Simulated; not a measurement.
# LaP: the structure under pressure

The task, for LaP: follow the structure under pressure.

Computed with an electronic-structure code (DFT PBEsol, scalar-relativistic, plane waves, PAW, unless a step's input says otherwise).

## Step 1: Starting point

The structure is tetragonal, space group P4/mmm (No. 123). Conventional cell: a = 3.671 Å, b = 3.671 Å, c = 2.864 Å, α = 90.00°, β = 90.00°, γ = 90.00°. Around La (site symmetry 4/mmm) lie 2 La at 2.86 Å and 8 P at 2.96 Å. Around P (site symmetry 4/mmm) lie 2 P at 2.86 Å and 8 La at 2.96 Å.

Structure file:

```cif
data_structure
_symmetry_space_group_name_H-M 'P 1'
_symmetry_Int_Tables_number 1
_cell_length_a 3.6714
_cell_length_b 3.6714
_cell_length_c 2.8637
_cell_angle_alpha 90.000
_cell_angle_beta 90.000
_cell_angle_gamma 90.000
_cell_volume 38.60
loop_
_atom_site_label
_atom_site_type_symbol
_atom_site_fract_x
_atom_site_fract_y
_atom_site_fract_z
_atom_site_occupancy
La1 La 0.00000 0.00000 0.00000 1
P1 P 0.50000 0.50000 0.50000 1
```

## Step 2: Relaxing cell and atoms: LaP, no spin, 25 GPa

input.yaml

```yaml
crystal:
  lattice:
    - [3.6713932124, 0.0, 0.0]
    - [0.0, 3.6713932124, 0.0]
    - [0.0, 0.0, 2.8636867056]
  atoms:
    - { symbol: La, position: [0.0, 0.0, 0.0] }
    - { symbol: P, position: [0.5, 0.5, 0.5] }
scf:
  occupations: { method: gaussian, width: 0.05 }
output:
  forces: true
  stress: true
  eigenvalues: true
  write_density: true
  write_potential: true
  elf: true
  volumetric_format: npy
kpoints:
  mp_grid: { grid: [12, 12, 14] }
hamiltonian:
  xc: pbesol
relax:
  f_tol: 0.005
  max_steps: 60
  cell: { stress_tol: 0.03, p_target: 25.0 }
```

Launch:

```bash
> dft run input.yaml --threads 4 --pin off --max-ram 8192MiB --backend cpu --events-out ev --progress --plain --runs-dir out
```

The log of the run:

```text
Warning: RAYON_NUM_THREADS=4 ignored (pool sized by the plan → 4); use --threads N
Engine: dft, x86_64-unknown-linux-gnu
Pseudopotentials: kind: paw
Pseudopotential: La, paw, valence charge 11, recommended cutoff 420 eV (normal), La.paw
Pseudopotential: P, paw, valence charge 5, recommended cutoff 420 eV (normal), P.paw
Functional definition: PBEsol
  exchange = pbesol_x
  correlation = pbesol_c
Crystal: 2 atoms, lattice volume = 38.600 Å³
Basis set: ecut = 420 eV, 745 PW (Γ), exchange–correlation on 50×50×40 points (8 copies of the dense FFT grid, shifted against one another)
Bands: 12, of which v1, the nominal top of the filled ones, is band 8 counted from 1 (7 counted from 0)
Symmetry: 16 space group operations
Space group: P4/mmm (ITA 123), of the structure as read, at distance tolerance 3.4e-5 Å
k-points: 224 of 2016
Non-local potential: La, projectors of the file, l = 0: 3, l = 1: 2, l = 2: 2, l = 3: 3
Non-local potential: P, projectors of the file, l = 0: 2, l = 1: 2, l = 2: 2
PAW form: soft (Blöchl's): semilocal exchange-correlation on the pseudo side does not see the compensation charge
PAW frozen core: La, regenerated for the run's functional, and the local potential with it (the file was generated under x = pbe(κ = 0.804, μ = 0.2195149727645171), c = pbe(β = 0.06672455060314922))
PAW frozen core: P, regenerated for the run's functional, and the local potential with it (the file was generated under x = pbe(κ = 0.804, μ = 0.2195149727645171), c = pbe(β = 0.06672455060314922))
PAW one-centre angular grid: La, 590 points (default); XC on 64 Gauss nodes
PAW one-centre angular grid: P, 110 points (default); XC on 64 Gauss nodes
Initial density: superposition of atomic densities (neutral atoms: chi_scale 0, normalization atom), corrected by the library's trained network
Initial wavefunctions: pseudopotential atomic-orbital guess
Functional: x = pbesol(κ = 0.804, μ = 0.12345679012345678), c = pbesol(β = 0.046)
SCF iter   1: F=—  HF=-6903.286681 eV  |F-HF|=—  |Δ(HF+E_count)|=         —  Δρ=6.94e-3  dr2=1.57e-2  ethr=1.77e-3  ⟨swp⟩=4.9  Hψ=14745  notcnv=0
preconditioner: auto → none  [metal: Δε(μ)=0.009 eV  Ē_g=11.360 eV  σ=0.050 eV  W_gap=0.10  n_scr=6 (ndim 8)  ℏωp=22.4 eV  f_vac=0.000  D(μ)=0.63/eV (n_scr^D=4)  sad-step TF]
SCF iter   2: F=—  HF=-6903.283574 eV  |F-HF|=—  |Δ(HF+E_count)|=   3.11e-3  Δρ=3.67e-3  dr2=3.93e-3  ethr=9.79e-5  ⟨swp⟩=2.5  Hψ=6443  notcnv=0  defer=11
SCF iter   3: F=—  HF=-6903.283148 eV  |F-HF|=—  |Δ(HF+E_count)|=   4.26e-4  Δρ=1.18e-3  dr2=1.16e-3  ethr=2.46e-5  ⟨swp⟩=2.2  Hψ=3667  notcnv=0  defer=11
SCF iter   4: F=—  HF=-6903.282859 eV  |F-HF|=—  |Δ(HF+E_count)|=   2.89e-4  Δρ=2.01e-4  dr2=1.75e-5  ethr=7.26e-6  ⟨swp⟩=2.0  Hψ=4468  notcnv=0  defer=11
SCF iter   5: F=—  HF=-6903.282861 eV  |F-HF|=—  |Δ(HF+E_count)|=   1.13e-6  Δρ=4.16e-5  dr2=4.39e-7  ethr=1.10e-7  ⟨swp⟩=2.1  Hψ=3726  notcnv=0  defer=11
SCF iter   6: F=-6903.282861 eV  HF=-6903.282861 eV  |F-HF|=2.16e-9  |Δ(HF+E_count)|=   5.26e-8  Δρ=7.37e-6  dr2=6.83e-9  ethr=6.25e-10  ⟨swp⟩=9.4  Hψ=19795  notcnv=0
SCF 1 converged in 6 iterations: F = -6903.282861 eV  dr2 = 6.83e-9
relax step   1: F+E_penalty+E_count = -6903.28286061 eV  Δ(F+E_penalty+E_count) = +0.000e0 eV  max|allowed force component| = 2.613e-30 eV/Å  Δτ_max = 0.0000 Å  P = +17.657 GPa  Ω = 38.600 Å³  (6 SCF iters, dr2 threshold 1.00e-7 eV, accepted)
Crystal: 2 atoms, lattice volume = 35.714 Å³
Basis set: ecut = 420 eV, 701 PW (Γ), exchange–correlation on 50×50×40 points (8 copies of the dense FFT grid, shifted against one another)
Initial density: handed on by an earlier stage of this run
Initial wavefunctions: those handed on with the density
iter 1 solved again at ethr=4.71e-4 eV; its pass at ethr=3.10e-3 eV (dr2=7.54e-2 eV) is discarded
SCF iter   1: F=—  HF=-6902.996948 eV  |F-HF|=—  |Δ(HF+E_count)|=         —  Δρ=1.03e-2  dr2=7.57e-2  ethr=4.71e-4  ⟨swp⟩=1.0  Hψ=27986  notcnv=0
preconditioner: auto → none  [metal: Δε(μ)=0.023 eV  Ē_g=11.626 eV  σ=0.050 eV  W_gap=0.25  n_scr=6 (ndim 8)  ℏωp=23.2 eV  f_vac=0.000  D(μ)=0.83/eV (n_scr^D=4)]
SCF iter   2: F=—  HF=-6902.983892 eV  |F-HF|=—  |Δ(HF+E_count)|=   1.31e-2  Δρ=6.19e-3  dr2=3.05e-2  ethr=4.71e-4  ⟨swp⟩=3.6  Hψ=5685  notcnv=0
SCF iter   3: F=—  HF=-6902.976180 eV  |F-HF|=—  |Δ(HF+E_count)|=   7.71e-3  Δρ=1.84e-3  dr2=9.61e-4  ethr=1.91e-4  ⟨swp⟩=3.0  Hψ=5166  notcnv=0
SCF iter   4: F=—  HF=-6902.975941 eV  |F-HF|=—  |Δ(HF+E_count)|=   2.39e-4  Δρ=5.60e-4  dr2=4.65e-5  ethr=6.01e-6  ⟨swp⟩=2.3  Hψ=4302  notcnv=0
SCF iter   5: F=—  HF=-6902.975946 eV  |F-HF|=—  |Δ(HF+E_count)|=   4.50e-6  Δρ=4.74e-5  dr2=3.90e-7  ethr=2.90e-7  ⟨swp⟩=1.4  Hψ=3133  notcnv=0
SCF iter   6: F=-6902.975946 eV  HF=-6902.975946 eV  |F-HF|=1.66e-9  |Δ(HF+E_count)|=   7.71e-8  Δρ=1.10e-5  dr2=1.73e-8  ethr=1.25e-9  ⟨swp⟩=10.9  Hψ=22152  notcnv=0
SCF 2 converged in 6 iterations: F = -6902.975946 eV  dr2 = 1.73e-8
relax step   2: F+E_penalty+E_count = -6902.97594563 eV  Δ(F+E_penalty+E_count) = +3.069e-1 eV  max|allowed force component| = 9.368e-31 eV/Å  Δτ_max = 0.0000 Å  P = +30.942 GPa  Ω = 35.714 Å³  energy of the carried Pulay correction = +3.330e-4 eV  (6 SCF iters, dr2 threshold 2.00e-7 eV, accepted)
Crystal: 2 atoms, lattice volume = 37.161 Å³
Basis set: ecut = 420 eV, 719 PW (Γ), exchange–correlation on 50×50×40 points (8 copies of the dense FFT grid, shifted against one another)
iter 1 solved again at ethr=6.93e-5 eV; its pass at ethr=3.10e-3 eV (dr2=1.11e-2 eV) is discarded
SCF iter   1: F=—  HF=-6903.230483 eV  |F-HF|=—  |Δ(HF+E_count)|=         —  Δρ=3.99e-3  dr2=1.12e-2  ethr=6.93e-5  ⟨swp⟩=1.3  Hψ=26898  notcnv=0
preconditioner: auto → none  [metal: Δε(μ)=0.028 eV  Ē_g=11.465 eV  σ=0.050 eV  W_gap=0.30  n_scr=6 (ndim 8)  ℏωp=22.8 eV  f_vac=0.000  D(μ)=0.62/eV (n_scr^D=0)]
SCF iter   2: F=—  HF=-6903.227671 eV  |F-HF|=—  |Δ(HF+E_count)|=   2.81e-3  Δρ=1.95e-3  dr2=2.72e-3  ethr=6.93e-5  ⟨swp⟩=2.7  Hψ=4846  notcnv=0
SCF iter   3: F=—  HF=-6903.226974 eV  |F-HF|=—  |Δ(HF+E_count)|=   6.97e-4  Δρ=6.44e-4  dr2=1.85e-4  ethr=1.70e-5  ⟨swp⟩=2.3  Hψ=4673  notcnv=0
SCF iter   4: F=—  HF=-6903.226934 eV  |F-HF|=—  |Δ(HF+E_count)|=   4.07e-5  Δρ=2.40e-4  dr2=1.24e-5  ethr=1.16e-6  ⟨swp⟩=2.3  Hψ=4086  notcnv=0
SCF iter   5: F=-6903.226927 eV  HF=-6903.226927 eV  |F-HF|=6.80e-8  |Δ(HF+E_count)|=   6.96e-6  Δρ=2.59e-5  dr2=1.19e-7  ethr=1.25e-9  ⟨swp⟩=10.0  Hψ=23581  notcnv=0
SCF 3 converged in 5 iterations: F = -6903.226927 eV  dr2 = 1.19e-7
relax step   3: F+E_penalty+E_count = -6903.22692678 eV  Δ(F+E_penalty+E_count) = -2.510e-1 eV  max|allowed force component| = 2.465e-31 eV/Å  Δτ_max = 0.0000 Å  P = +23.938 GPa  Ω = 37.161 Å³  energy of the carried Pulay correction = +1.740e-4 eV  (5 SCF iters, dr2 threshold 2.00e-7 eV, accepted)
Crystal: 2 atoms, lattice volume = 36.937 Å³
Basis set: ecut = 420 eV, 703 PW (Γ), exchange–correlation on 50×50×40 points (8 copies of the dense FFT grid, shifted against one another)
iter 1 solved again at ethr=7.83e-7 eV; its pass at ethr=3.10e-3 eV (dr2=1.25e-4 eV) is discarded
SCF iter   1: F=—  HF=-6903.192940 eV  |F-HF|=—  |Δ(HF+E_count)|=         —  Δρ=4.11e-4  dr2=1.18e-4  ethr=7.83e-7  ⟨swp⟩=2.0  Hψ=25456  notcnv=0
preconditioner: auto → none  [metal: Δε(μ)=0.049 eV  Ē_g=11.472 eV  σ=0.050 eV  W_gap=0.47  n_scr=6 (ndim 8)  ℏωp=22.9 eV  f_vac=0.000  D(μ)=0.53/eV (n_scr^D=0)]
SCF iter   2: F=—  HF=-6903.192943 eV  |F-HF|=—  |Δ(HF+E_count)|=   3.04e-6  Δρ=2.27e-4  dr2=3.82e-5  ethr=7.36e-7  ⟨swp⟩=2.3  Hψ=3984  notcnv=0
SCF iter   3: F=—  HF=-6903.192933 eV  |F-HF|=—  |Δ(HF+E_count)|=   1.05e-5  Δρ=8.30e-5  dr2=1.84e-6  ethr=2.39e-7  ⟨swp⟩=2.0  Hψ=3596  notcnv=0
SCF iter   4: F=-6903.192932 eV  HF=-6903.192932 eV  |F-HF|=2.41e-8  |Δ(HF+E_count)|=   6.20e-7  Δρ=2.10e-5  dr2=7.32e-8  ethr=1.25e-9  ⟨swp⟩=8.4  Hψ=20278  notcnv=0
the search or the solves at the SCF's close seem to have found levels that the self-consistency loop had missed (the run counts 1). By its estimate they hold under 1e-12 electrons; where the run keeps them, the occupations were computed again with them
SCF 4 converged in 4 iterations: F = -6903.192932 eV  dr2 = 7.32e-8
relax step   4: F+E_penalty+E_count = -6903.19293230 eV  Δ(F+E_penalty+E_count) = +3.399e-2 eV  max|allowed force component| = 7.889e-31 eV/Å  Δτ_max = 0.0000 Å  P = +24.996 GPa  Ω = 36.937 Å³  energy of the carried Pulay correction = +1.993e-4 eV  (4 SCF iters, dr2 threshold 2.00e-7 eV, accepted)
Basis set: ecut = 420 eV, 703 PW (Γ), exchange–correlation on 48×48×48 points (8 copies of the dense FFT grid, shifted against one another)
Initial wavefunctions: pseudopotential atomic-orbital guess (no wavefunctions were taken with the density)
iter 1 solved again at ethr=3.70e-8 eV; its pass at ethr=3.10e-3 eV (dr2=5.92e-6 eV) is discarded
SCF iter   1: F=—  HF=-6903.192905 eV  |F-HF|=—  |Δ(HF+E_count)|=         —  Δρ=5.92e-5  dr2=1.81e-7  ethr=3.70e-8  ⟨swp⟩=3.0  Hψ=22694  notcnv=0
preconditioner: auto → none  [metal: Δε(μ)=0.046 eV  Ē_g=11.469 eV  σ=0.050 eV  W_gap=0.44  n_scr=6 (ndim 8)  ℏωp=22.9 eV  f_vac=0.000  D(μ)=0.52/eV (n_scr^D=0)]
SCF iter   2: F=—  HF=-6903.192916 eV  |F-HF|=—  |Δ(HF+E_count)|=   1.15e-5  Δρ=2.98e-5  dr2=4.42e-8  ethr=1.13e-9  ⟨swp⟩=2.0  Hψ=4312  notcnv=0
SCF iter   3: F=—  HF=-6903.192916 eV  |F-HF|=—  |Δ(HF+E_count)|=   1.08e-7  Δρ=1.47e-6  dr2=6.22e-10  ethr=2.76e-10  ⟨swp⟩=2.3  Hψ=4496  notcnv=0
SCF iter   4: F=—  HF=-6903.192916 eV  |F-HF|=—  |Δ(HF+E_count)|=  6.91e-11  Δρ=3.69e-7  dr2=2.80e-11  ethr=3.89e-12  ⟨swp⟩=2.2  Hψ=4189  notcnv=0
SCF iter   5: F=—  HF=-6903.192916 eV  |F-HF|=—  |Δ(HF+E_count)|=  1.18e-11  Δρ=2.02e-7  dr2=2.88e-11  ethr=1.00e-12  ⟨swp⟩=5.8  Hψ=11421  notcnv=0
SCF iter   6: F=-6903.192916 eV  HF=-6903.192916 eV  |F-HF|=9.09e-13  |Δ(HF+E_count)|=  6.37e-12  Δρ=2.20e-8  dr2=2.43e-13  ethr=1.00e-12  ⟨swp⟩=4.2  Hψ=11796  notcnv=0
SCF 5 converged in 6 iterations: F = -6903.192916 eV  dr2 = 2.43e-13
relax step   5: F+E_penalty+E_count = -6903.19291643 eV  Δ(F+E_penalty+E_count) = +1.587e-5 eV  max|allowed force component| = 7.889e-31 eV/Å  Δτ_max = 0.0000 Å  P = +25.002 GPa  Ω = 36.937 Å³  stress off target by 6.92e-3 GPa  SCF on the basis re-selected at this cell (its energy is not comparable with the rows above)  (6 SCF iters)
basis re-selected at this cell: Δ(F+E_penalty+E_count) = +1.587e-5 eV, ΔP = +0.005 GPa vs the last step (what re-selecting the basis moved, of the pressure what is left beyond the Pulay correction that the steps carried, after the strain that the cell walked since its last selection, with what the two solves' SCF thresholds leave and, on support functions, any second-order correction that the steps lacked; it is no measure of the basis error at this ecutwfc). The dense FFT grid was sized anew with the basis: this SCF ran on 24×24×24 points, the steps before it on 25×25×20, so part of this shift can come from that change (see relax.cell in the input reference). This SCF's stress stands 6.92e-3 GPa from its target on what of the cell is left free (relax.cell.stress_tol is 3.00e-2 GPa) and its largest allowed force component is 7.89e-31 eV/Å (relax.f_tol is 5.00e-3 eV/Å): within both
SCF converged after 6 iterations
Free energy (F): -6903.192916 eV
Harris-Foulkes:  -6903.192916 eV  (|F-HF|=9.09e-13)
Internal energy: -6903.192263 eV  (E = F + TS)
E sigma→0 (E₀):  -6903.192590 eV
Entropy (-TS):   -0.000653 eV (-0.327 meV/atom)
Fermi energy:    15.663461 eV
--- Per-component energies (eV) ---
  E_band       = 55.085356
  E_kinetic    = 275.659680
  E_local      = -214.148985  (includes V_loc(G=0)·N_el)
  E_nonlocal   = 133.541472
  E_hartree    = 74.856903
  E_xc         = -205.239032
  E_vxc        = -215.726393  (∫ρ·V_xc dr)
  E_paw        = -5884.403111  (= ΣΔE_a)
  E_vpaw       = -73.954221  (= ΣTr[D̂ρ^β])
  E_aug_tail   = 0.000003  (compensation charges beyond the density's cutoff)
  E_ewald      = -1083.674799
  E_core_change = 0.215606  (= ΣΔE_core)
  E_smearing   = -0.000653  (= −TS)
  E_closure    = -0.000000  (closes the sum)
  Σ components = -6903.192916   (vs F -6903.192916, Δ=0.00e0)
--- Forces (eV/Å), atoms counted from 1 ---
  atom   1  La    -0.00000000     0.00000000     0.00000000
  atom   2  P      0.00000000    -0.00000000     0.00000000
  max |Σ_I F_I| component: 1.58e-30 eV/Å
--- Stress (GPa, compression-positive) ---
       24.998998      -0.000000      -0.000000
       -0.000000      24.998998       0.000000
       -0.000000       0.000000      25.006919
  P = ⅓ Tr σ = 25.0016 GPa (250.016 kbar)
--- Band table (eV; the first three rows and the last of 224) ---
  k-point 0: bands = ["-16.7550", "-0.0076", "-0.0076", "1.4514", "4.1916", "13.4721", "14.1284", "15.2689", "15.2689", "17.2098", "18.2306", "18.2306"]
  k-point 1: bands = ["-16.7240", "0.0224", "0.0224", "1.1192", "4.3625", "13.5394", "14.3777", "15.2144", "15.2144", "16.9154", "18.2128", "18.2128"]
  k-point 2: bands = ["-16.6354", "0.1081", "0.1081", "0.3348", "4.7504", "13.7395", "14.6065", "15.0335", "15.0335", "16.6213", "18.1752", "18.1752"]
  k-point 223: bands = ["-15.7551", "-2.0452", "-0.4949", "-0.4949", "7.1158", "9.8645", "10.0985", "10.0985", "18.4120", "18.7098", "18.7098", "18.9035"]
--- Relaxed structure (4 steps of the walk, 4 accepted, 1 SCFs on fresh bases) ---
  F+E_penalty+E_count = -6903.19291643 eV   max|allowed force component| = 7.889e-31 eV/Å   (the final SCF, on the basis selected at the relaxed cell)
  cell:  # Å, volume = 36.9370 Å³
    - [3.5086557200604487, 1.5691707886512185e-33, 0.0]
    - [1.5691707886512185e-33, 3.5086557200604482, 0.0]
    - [0.0, 0.0, 3.0004091883723407]
  atoms:
    - { symbol: La, position: [2.8687827138195903e-36, -1.2294783059226815e-36, 0.0] }
    - { symbol: P, position: [0.5, 0.4999999999999999, 0.49999999999999994] }
```

It took 10 s on 4 threads of Intel Xeon Platinum 8488C (Sapphire Rapids), shared host; peak memory 0.51 GiB.

The steps of the relaxation:

| step | E - E(step 1) (eV/cell) | largest force component (eV/Å) | pressure (GPa) | volume (Å³) |
| --- | --- | --- | --- | --- |
| 1 | 0.0000 | 0.0000 | 17.66 | 38.60 |
| 2 | 0.3069 | 0.0000 | 30.94 | 35.71 |
| 3 | 0.0559 | 0.0000 | 23.94 | 37.16 |
| 4 | 0.0899 | 0.0000 | 25.00 | 36.94 |
| 5 | 0.0899 | 0.0000 | 25.00 | 36.94 |

Step 1 is the start. Step 5 repeats the geometry before it on a plane-wave basis chosen anew for that cell, so its energy need not be comparable with the rows above.

«Before» is this run's own start.

|  | before | after | change |
| --- | --- | --- | --- |
| a (Å) | 3.671 | 3.509 | -4.4 % |
| b (Å) | 3.671 | 3.509 | -4.4 % |
| c (Å) | 2.864 | 3.000 | +4.8 % |
| volume (Å³/atom) | 19.30 | 18.47 | -4.3 % |
| shortest distance (Å) | 2.864 | 2.899 | +1.2 % |
| space group (0.01 Å) | P4/mmm | P4/mmm | same |

Forces and stress were held to the start's 16 operations: a distortion of lower symmetry was not tested.

(Part 1 of 4 ends here.)
